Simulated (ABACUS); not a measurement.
Write the native input for ABACUS 3.10.1 that does the following.

```yaml
Task: single point
Functional: PBE
Potentials_or_basis: PseudoDojo NC SR 0.4.1 PBE standard
Cutoff: 1184 eV
Density_cutoff: 4735 eV
Basis: plane waves
k_mesh: 8 × 8 × 2
Occupations: fermi-dirac, width 0.05 eV
Spin: no spin polarisation
Radial_cutoff_of_the_potentials_pseudo_rcut: 7 bohr
SCF_threshold_on_the_density: 1e-08
Max_SCF_steps: 100
Eigensolver: dav
Mixing: broyden
Mixing_share: 0.7
Symmetry_key: 1
Bands: 75
```

Hf2Pd2Se2Br2O3:

```
Hf Pd Se Br O
1.0
     3.72613    0.00000    0.00000
    -1.86306    3.22692    0.00000
     0.00000    0.00000   17.00867
Hf Pd Se Br O
2 2 2 2 3
Cartesian
  1.8631 1.0756 15.8835
  0.0000 2.1513 1.1251
  0.0000 0.0000 5.1533
  0.0000 0.0000 11.8554
  0.0000 2.1513 3.8523
  1.8631 1.0756 13.1564
  1.8631 1.0756 6.7800
  0.0000 2.1513 10.2287
  0.0000 2.1513 15.7652
  1.8631 1.0756 1.2435
  0.0000 0.0000 0.0000
```

The cell was built by a generator and needn't be a form met in nature.

The input as run:

INPUT

```
INPUT_PARAMETERS
suffix              Hf2Pd2Se2Br2O3
calculation         scf
basis_type          pw
pseudo_dir          ./
symmetry            1
dft_functional      pbe
ecutwfc             87
pseudo_rcut         7
nspin               1
nbands              75
ks_solver           dav
smearing_method     fd
smearing_sigma      0.00367493
scf_thr             1e-08
scf_nmax            100
mixing_type         broyden
mixing_beta         0.7
cal_force           1
cal_stress          1
out_chg             1
out_pot             2
out_elf             1
```

STRU

```
ATOMIC_SPECIES
Hf 178.4900 Hf.upf
Pd 106.4200 Pd.upf
Se 78.9710 Se.upf
Br 79.9040 Br.upf
O 15.9990 O.upf

LATTICE_CONSTANT
1.8897261246

LATTICE_VECTORS
3.7261300000 0.0000000000 0.0000000000
-1.8630600000 3.2269200000 0.0000000000
0.0000000000 0.0000000000 17.0086700000

ATOMIC_POSITIONS
Direct

Hf
0.0
2
0.6666700000 0.3333300000 0.9338500000 1 1 1
0.3333300000 0.6666700000 0.0661500000 1 1 1

Pd
0.0
2
0.0000000000 0.0000000000 0.3029800000 1 1 1
0.0000000000 0.0000000000 0.6970200000 1 1 1

Se
0.0
2
0.3333300000 0.6666700000 0.2264900000 1 1 1
0.6666700000 0.3333300000 0.7735100000 1 1 1

Br
0.0
2
0.6666700000 0.3333300000 0.3986200000 1 1 1
0.3333300000 0.6666700000 0.6013800000 1 1 1

O
0.0
3
0.3333300000 0.6666700000 0.9268900000 1 1 1
0.6666700000 0.3333300000 0.0731100000 1 1 1
0.0000000000 0.0000000000 0.0000000000 1 1 1
```

KPT

```
K_POINTS
0
Gamma
8 8 2 0 0 0
```

Potentials or basis: PseudoDojo NC SR 0.4.1 PBE standard, plane waves.

The run is started by

```sh
$ OMP_NUM_THREADS=1 mpirun -np 4 abacus > log
```

It gave:

| Property | Result |
| --- | --- |
| Pressure | -0.5 GPa |
| Largest force | 0.094 eV/Å |
| Band gap on the k mesh | none (metal or under the smearing width) |

Caveat: this set's palladium file may shift the pressure by some GPa; this functional lacks dispersion, which binds the layers, so the pressure and a relaxed spacing across them are unreliable.

Run time: 12 min on 4 MPI ranks on Intel(R) Xeon(R) 6975P-C (Granite Rapids), with other jobs on the host, peak memory 2.2 GiB a rank.
